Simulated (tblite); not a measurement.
# GFN1-xTB run of C3H8Be (BeMeEt)

Aim: the vertical singlet–triplet gap of C3H8Be (BeMeEt) at GFN1-xTB, from 2 runs. 

The calculation is run with tblite 0.8.0.

15 further runs of the same task are left out: 15 set aside as unsound or not needed.

### Step 1. Starting point

The species is C3H8Be (12 atoms), meant as a singlet with charge 0. SMILES: `[CH3][Be][CH2]C`. Geometry: a GFN2-xTB relaxation, a rough one for these elements and not checked as a minimum.

Bond lengths: Be1–C2 1.726 Å, Be1–C6 1.736 Å, C6–C7 1.541 Å, C2–H3 1.090 Å, C2–H4 1.091 Å, C2–H5 1.091 Å, C6–H8 1.096 Å, C6–H9 1.096 Å, C7–H10 1.091 Å, C7–H11 1.088 Å, C7–H12 1.088 Å. Some angles: C2–Be1–C6 179.3°, Be1–C6–C7 113.0°, Be1–C2–H3 114.3°, Be1–C2–H4 114.1°, Be1–C2–H5 114.0°, Be1–C6–H8 113.7°, Be1–C6–H9 113.5°, C7–C6–H8 106.3°, C7–C6–H9 106.3°, C6–C7–H10 111.0°.

### Step 2. Energy and forces at GFN1-xTB

script.py

```python
import json
import numpy as np
from tblite.interface import Calculator
from tblite.interface import symbols_to_numbers

geometry = """
Be    -0.288120    -0.398280     0.633130
C     -0.281150    -0.403090     2.358840
H     -0.704020     0.494020     2.812100
H      0.712320    -0.489020     2.800630
H     -0.846880    -1.223400     2.802030
C     -0.278350    -0.379500    -1.102990
C      0.552270     0.778300    -1.688750
H     -1.275890    -0.297560    -1.548900
H      0.119370    -1.298640    -1.547580
H      0.540210     0.755340    -2.779940
H      0.160240     1.742640    -1.371930
H      1.590000     0.719190    -1.366620
"""
lines = [l.split() for l in geometry.strip().splitlines()]
symbols = [l[0] for l in lines]
numbers = np.array(symbols_to_numbers(symbols))
positions = np.array([l[1:4] for l in lines], float) / 0.5291772

calc = Calculator("GFN1-xTB", numbers, positions, charge=0, uhf=0)
calc.set("accuracy", 0.1)
calc.add("spin-polarization", 1.0)
result = calc.singlepoint()

print(f"E(total): {result.get('energy') * 27.211386:.8f} eV")
eps = np.atleast_2d(result.get("orbital-energies")) * 27.211386
occ = np.atleast_2d(result.get("orbital-occupations"))
filled = occ.sum(axis=0) if eps.shape[0] == 1 else occ[0]
homo = np.nonzero(filled > 0.5)[0].max()
print(f"HOMO {eps[0, homo]:.4f} eV")
if homo + 1 < eps.shape[1]:
    print(f"LUMO {eps[0, homo + 1]:.4f} eV, gap {eps[0, homo + 1] - eps[0, homo]:.4f} eV")
mu = result.get("dipole") * 2.541746
print(f"Dipole moment: {np.linalg.norm(mu):.4f} D, components " + " ".join(f"{c:.4f}" for c in mu))
q = result.get("charges")
g = result.get("gradient")
print("atom     charge      dE/dx        dE/dy        dE/dz   (Eh/bohr)")
for i, s in enumerate(symbols):
    print(f"{s:<2}{i + 1:<3} {q[i]:9.4f} {g[i, 0]:12.7f} {g[i, 1]:12.7f} {g[i, 2]:12.7f}")
print(f"gradient norm {np.linalg.norm(g):.6f} Eh/bohr")
out = {k: np.asarray(result.get(k)).tolist() for k in ("energy", "gradient", "charges", "dipole", "orbital-energies", "orbital-occupations")}
out.update(symbols=symbols, positions=(positions * 0.529177210903).tolist())
json.dump(out, open("results.json", "w"))
```

Run with:

```sh
$ python script.py
```

Output:

```text
------------------------------------------------------------
  cycle        total energy    energy error   density error
------------------------------------------------------------
      1     -11.36082649565  -1.1522422E+01   4.5426701E-01
      2     -11.38117192171  -2.0345426E-02   2.5813852E-01
      3     -11.38097242321   1.9949850E-04   3.1071511E-02
      4     -11.38197737864  -1.0049554E-03   4.1066529E-03
      5     -11.38204697443  -6.9595792E-05   4.6188408E-04
      6     -11.38204760353  -6.2909818E-07   7.2988658E-05
      7     -11.38204760573  -2.1920989E-09   1.8414947E-05
      8     -11.38204760587  -1.4262191E-10   5.1680918E-06
      9     -11.38204760596  -8.7391427E-11   1.6935449E-06
------------------------------------------------------------

 total:                                   0.015 sec
E(total): -309.72129088 eV
HOMO -11.1679 eV
LUMO -5.8034 eV, gap 5.3645 eV
Dipole moment: 0.2390 D, components -0.0575 -0.0882 0.2146
atom     charge      dE/dx        dE/dy        dE/dz   (Eh/bohr)
Be1      0.4345    0.0012985    0.0016916   -0.0018885
C 2     -0.3297   -0.0000406    0.0001663   -0.0025261
H 3      0.0403    0.0002426   -0.0006260    0.0001473
H 4      0.0403   -0.0005672   -0.0000026    0.0001387
H 5      0.0396    0.0003589    0.0005142    0.0000189
C 6     -0.2594    0.0004029    0.0004801    0.0016556
C 7     -0.0630   -0.0014804   -0.0018547    0.0023778
H 8      0.0283    0.0001856   -0.0001556   -0.0002445
H 9      0.0283   -0.0002510    0.0001007   -0.0001420
H 10     0.0168    0.0006978    0.0009321    0.0017899
H 11     0.0120    0.0009500   -0.0015871   -0.0006694
H 12     0.0120   -0.0017972    0.0003409   -0.0006575
gradient norm 0.006525 Eh/bohr
```

Run time: 0.31 s. Hardware: 1 thread of Intel Xeon at 2.50GHz (Skylake/Cascade Lake), shared host.

### Step 3. The triplet, same level

xtb_job.py

```python
# GFN1-xTB energy and gradient with ASE
import json
import numpy as np
from ase import Atoms
from ase.units import Bohr
from tblite.ase import TBLite
from ase.units import Hartree
from ase.units import Debye

mol = Atoms(["Be", "C", "H", "H", "H", "C", "C", "H", "H", "H", "H", "H"], positions=Bohr * np.array([
    [-0.544468, -0.752640, 1.196442],
    [-0.531296, -0.761730, 4.457562],
    [-1.330405, 0.933563, 5.314099],
    [1.346090, -0.924114, 5.292424],
    [-1.600371, -2.311891, 5.295069],
    [-0.526005, -0.717151, -2.084349],
    [1.043639, 1.470774, -3.191275],
    [-2.411083, -0.562307, -2.926997],
    [0.225577, -2.454074, -2.924502],
    [1.020849, 1.427386, -5.253325],
    [0.302810, 3.293112, -2.592572],
    [3.004665, 1.359072, -2.582538],
]))
start = mol.get_positions()

mol.calc = TBLite(
    method="GFN1-xTB",
    multiplicity=3,
    accuracy=0.1,
    spin_polarization=1.0,
)
print(f"Energy: {mol.get_potential_energy() / Hartree:.6f} Eh")
print(f"Dipole: {np.linalg.norm(mol.get_dipole_moment()) / Debye:.4f} D")
print("Charges:", np.round(mol.get_charges(), 4))
print("Forces (eV/angstrom):")
for a, F in zip(mol, mol.get_forces()):
    print(f"{a.symbol:<2} {F[0]:11.6f} {F[1]:11.6f} {F[2]:11.6f}")
json.dump(dict(energy=mol.get_potential_energy(), forces=mol.get_forces().tolist(), dipole=mol.get_dipole_moment().tolist(), charges=mol.get_charges().tolist(),
               symbols=mol.get_chemical_symbols(), start=start.tolist(), final=mol.positions.tolist()), open("results.json", "w"))
```

Run with:

```sh
$ python xtb_job.py
```

Output:

```text
------------------------------------------------------------
  cycle        total energy    energy error   density error
------------------------------------------------------------
      1     -11.15951473818  -1.1321110E+01   4.8407142E-01
      2     -11.09316879529   6.6345943E-02   3.1285667E-01
      3     -11.07415527780   1.9013517E-02   2.0640318E-01
      4     -11.13074825181  -5.6592974E-02   1.0918158E-01
      5     -11.15756637749  -2.6818126E-02   7.6655868E-02
      6     -11.16971740324  -1.2151026E-02   5.2044261E-02
      7     -11.16761738440   2.1000188E-03   5.8601481E-02
      8     -11.14631536976   2.1302015E-02   8.9856057E-02
      9     -11.17081313803  -2.4497768E-02   4.6886321E-02
     10     -11.17947723014  -8.6640921E-03   1.4501839E-02
     11     -11.17631584708   3.1613831E-03   3.0862714E-02
     12     -11.17984871588  -3.5328688E-03   1.1195813E-02
     13     -11.18028827756  -4.3956168E-04   3.5360962E-03
     14     -11.18005765773   2.3061983E-04   7.7863706E-03
     15     -11.18019196099  -1.3430327E-04   5.2673008E-03
     16     -11.18029939019  -1.0742920E-04   1.6824762E-03
     17     -11.18030847505  -9.0848551E-06   8.2749773E-04
     18     -11.18031110371  -2.6286587E-06   2.1429885E-04
     19     -11.18031128412  -1.8041755E-07   3.4250961E-05
     20     -11.18031128742  -3.3016576E-09   9.8712482E-06
     21     -11.18031128763  -2.0083490E-10   6.9353873E-06
     22     -11.18031128774  -1.1679546E-10   4.0219390E-06
     23     -11.18031128780  -5.7484684E-11   1.3060300E-06
------------------------------------------------------------

 total:                                   0.035 sec
Energy: -11.180311 Eh
Dipole: 0.9811 D
Charges: [ 0.153  -0.1728  0.0276  0.027   0.0113 -0.0699 -0.0771  0.024   0.0242
  0.0397  0.0066  0.0064]
Forces (eV/angstrom):
Be   -0.293349   -0.376357   -0.081506
C    -0.004756   -0.060131    2.059571
H    -0.034340    0.147001   -0.278105
H     0.141844    0.023260   -0.269496
H    -0.055876   -0.074021   -0.174856
C     0.369005    0.513078   -2.688990
C     0.069111    0.091484    0.312340
H    -0.086441    0.053886    0.597841
H     0.079961   -0.063731    0.594033
H    -0.096409   -0.133574   -0.178507
H    -0.051484   -0.055257    0.053891
H    -0.037265   -0.065639    0.053782
```

Wall time 0.49 s (1 thread of Intel Xeon at 2.50GHz (Skylake/Cascade Lake), shared host).

### Step 4. What came out

Level: GFN1-xTB.

| quantity | value |
| --- | --- |
| singlet: total energy | -11.38205 Eh |
| singlet: dipole moment | 0.24 D |
| singlet: HOMO energy | -11.17 eV |
| singlet: LUMO energy | -5.80 eV |
| singlet: HOMO–LUMO gap | 5.36 eV |
| singlet: largest force on an atom | 0.173 eV/Å |
| triplet: total energy | -11.18031 Eh |
| triplet: dipole moment | 0.98 D |
| triplet: largest force on an atom | 2.762 eV/Å |
| vertical energy of the triplet above the singlet | 5.490 eV |

**Reading.** At this shape the triplet lies 5.49 eV (530 kJ/mol) above the singlet. Mulliken charges (singlet) run from -0.33 on C2 to +0.43 on Be1. Mulliken charges (triplet) run from -0.17 on C2 to +0.15 on Be1.
